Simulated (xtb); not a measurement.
**GFN2-xTB run of C5H10O (tetrahydropyran)**

What is the electronic atomisation energy of C5H10O (tetrahydropyran) at GFN2-xTB? 

Program for the calculation: xtb 6.7.1.

6 further runs of the same task are left out: 6 set aside as unsound or not needed.

### Step 1. Starting point

C5H10O: 16 atoms, total charge 0, spin state singlet. SMILES: `C1CCOCC1`. The coordinates come from a GFN2-xTB relaxation. The six-membered ring is boat-like, not the chair, which as a rule lies lower.

Bond lengths: C1–C2 1.526 Å, C2–C3 1.539 Å, C3–O4 1.412 Å, O4–C5 1.407 Å, C1–C6 1.530 Å, C5–C6 1.542 Å, C1–H7 1.090 Å, C1–H8 1.091 Å, C2–H9 1.092 Å, C2–H10 1.090 Å, C3–H11 1.092 Å, C3–H12 1.102 Å, C5–H13 1.101 Å, C5–H14 1.092 Å, C6–H15 1.090 Å, C6–H16 1.091 Å. Some angles: C1–C2–C3 108.6°, C2–C1–C6 109.0°, C2–C3–O4 112.6°, C3–O4–C5 112.3°, O4–C5–C6 111.8°, C1–C6–C5 109.2°, C1–C2–H9 109.1°, C1–C2–H10 111.0°, C3–C2–H9 110.4°, C3–C2–H10 109.8°.

### Step 2. Energy and gradient at GFN2-xTB

xtb.inp

```
$chrg 0
$spin 0
$end
```

mol.xyz

```xyz
16

C     -0.391190     0.071760     1.199520
C      1.062270    -0.083370     0.762890
C      1.106490    -0.978310    -0.488020
O     -0.133160    -1.029750    -1.161370
C     -0.730380     0.239550    -1.276140
C     -1.167800     0.792700     0.095370
H     -0.458360     0.627600     2.135120
H     -0.819220    -0.919820     1.357390
H      1.475060     0.902580     0.539280
H      1.662470    -0.527480     1.556710
H      1.323390    -2.014940    -0.220420
H      1.888990    -0.625340    -1.179120
H     -0.026980     0.934020    -1.761060
H     -1.587240     0.102440    -1.938540
H     -2.237390     0.644250     0.243000
H     -0.966960     1.864120     0.135390
```

Started as:

```console
$ xtb mol.xyz --json --grad -I xtb.inp --gfn 2 > out.txt 2> xtb.err
```

The program printed:

```text
* xtb version 6.7.1
[...]
          :  # basis functions                  34          :
[...]
          :  # electrons                        36          :
[...]
          :  Hamiltonian                  GFN2-xTB          :
[...]
          :  net charge                          0          :
          :  unpaired electrons                  0          :
[...]
   *** convergence criteria satisfied after 10 iterations ***
[...]
         ::                     SUMMARY                     ::
         :::::::::::::::::::::::::::::::::::::::::::::::::::::
         :: total energy             -19.870820060515 Eh    ::
         :: gradient norm              0.000573943458 Eh/a0 ::
         :: HOMO-LUMO gap             11.482973274255 eV    ::
         ::.................................................::
         :: SCC energy               -20.101901978200 Eh    ::
         :: -> isotropic ES            0.019195157455 Eh    ::
         :: -> anisotropic ES          0.003855392617 Eh    ::
         :: -> anisotropic XC          0.005881177270 Eh    ::
         :: -> dispersion             -0.009535210512 Eh    ::
         :: repulsion energy           0.231081917685 Eh    ::
         :: add. restraining           0.000000000000 Eh    ::
         :: total charge              -0.000000000000 e     ::
         :::::::::::::::::::::::::::::::::::::::::::::::::::::
[...]
        18        2.0000           -0.3884785             -10.5710 (HOMO)
        19                          0.0335130               0.9119 (LUMO)
[...]
          | TOTAL ENERGY              -19.870820060515 Eh   |
          | GRADIENT NORM               0.000573943458 Eh/α |
          | HOMO-LUMO GAP              11.482973274255 eV   |
           -------------------------------------------------
[...]
```

Standard error:

```text
normal termination of xtb
```

Run time: 0.11 s. Hardware: 1 thread of AMD EPYC 7R43 (Zen 3), shared host.

### Step 3. The C atom: a single-point energy at GFN2-xTB

coord

```
$coord angs
     0.0000000     0.0000000     0.0000000  C
$end
```

Run the same way, it converges to -1.79330 Eh (log not shown).

### Step 4. The H atom: the energy at GFN2-xTB

xcontrol

```
$chrg 0
$spin 1
$end
```

struc.tmol

```
$coord
      0.000000000000      0.000000000000      0.000000000000  h
$end
```

Run the same way, it converges to -0.39348 Eh (log not shown).

### Step 5. The O atom: a single-point energy at GFN2-xTB

coord

```
$coord angs
     0.0000000     0.0000000     0.0000000  O
$end
```

Started as:

```console
$ xtb coord --gfn 2 -u 2 --json --parallel 1 > out.txt
```

The program printed:

```text
* xtb version 6.7.1
[...]
          :  # basis functions                   4          :
[...]
          :  # electrons                         6          :
[...]
          :  Hamiltonian                  GFN2-xTB          :
[...]
          :  net charge                          0          :
          :  unpaired electrons                  2          :
[...]
   *** convergence criteria satisfied after 3 iterations ***
[...]
         ::                     SUMMARY                     ::
         :::::::::::::::::::::::::::::::::::::::::::::::::::::
         :: total energy              -3.767606950376 Eh    ::
         :: gradient norm              0.000000000000 Eh/a0 ::
         :: HOMO-LUMO gap              0.000000000000 eV    ::
         ::.................................................::
         :: SCC energy                -3.767606950376 Eh    ::
         :: -> isotropic ES            0.000000000000 Eh    ::
         :: -> anisotropic ES          0.000000000000 Eh    ::
         :: -> anisotropic XC          0.000000000000 Eh    ::
         :: -> dispersion              0.000000000000 Eh    ::
         :: repulsion energy           0.000000000000 Eh    ::
         :: add. restraining           0.000000000000 Eh    ::
         :: total charge              -0.000000000000 e     ::
         :::::::::::::::::::::::::::::::::::::::::::::::::::::
[...]
         4        1.3333           -0.5697291             -15.5031 (HOMO)
      -------------------------------------------------------------
[...]
          | TOTAL ENERGY               -3.767606950376 Eh   |
          | GRADIENT NORM               0.000000000000 Eh/α |
          | HOMO-LUMO GAP     ************************ eV   |
           -------------------------------------------------
[...]
```

Standard error:

```text
normal termination of xtb
```

It took 0.077 s on 1 thread of AMD EPYC 7R43 (Zen 3), shared host.

### Step 6. What came out

At GFN2-xTB:

| quantity | value |
| --- | --- |
| molecule: total energy | -19.87082 Eh |
| molecule: dipole moment | 1.68 D |
| molecule: HOMO energy | -10.57 eV |
| molecule: LUMO energy | 0.91 eV |
| molecule: HOMO–LUMO gap | 11.48 eV |
| molecule: dispersion energy | -25.03 kJ/mol |
| molecule: largest force on an atom | 0.016 eV/Å |
| molecule: mean polarisability (D4 model) | 63.3 bohr³ |
| C atom: total energy | -1.79330 Eh |
| C atom: dipole moment | 0.00 D |
| C atom: HOMO energy (partly filled) | -12.88 eV |
| C atom: LUMO energy | -12.88 eV |
| C atom: mean polarisability (D4 model) | 12.3 bohr³ |
| H atom: total energy | -0.39348 Eh |
| H atom: dipole moment | 0.00 D |
| H atom: HOMO energy (partly filled) | -10.71 eV |
| H atom: mean polarisability (D4 model) | 5.0 bohr³ |
| O atom: total energy | -3.76761 Eh |
| O atom: dipole moment | 0.00 D |
| O atom: HOMO energy (partly filled) | -15.50 eV |
| O atom: mean polarisability (D4 model) | 5.2 bohr³ |
| electronic atomisation energy | 87.128 eV |

**Reading.** The method runs without spin polarisation, so open shells lack the exchange term that lowers high spin: such energies come out too high. Taking the molecule apart into free atoms costs 87.13 eV (2009 kcal/mol), before zero-point energy and without spin-orbit coupling. Tight-binding and semi-empirical models aren't fitted to free atoms, so this value can be far from the true one. Mulliken charges (molecule) run from -0.31 on O4 to +0.08 on C5.
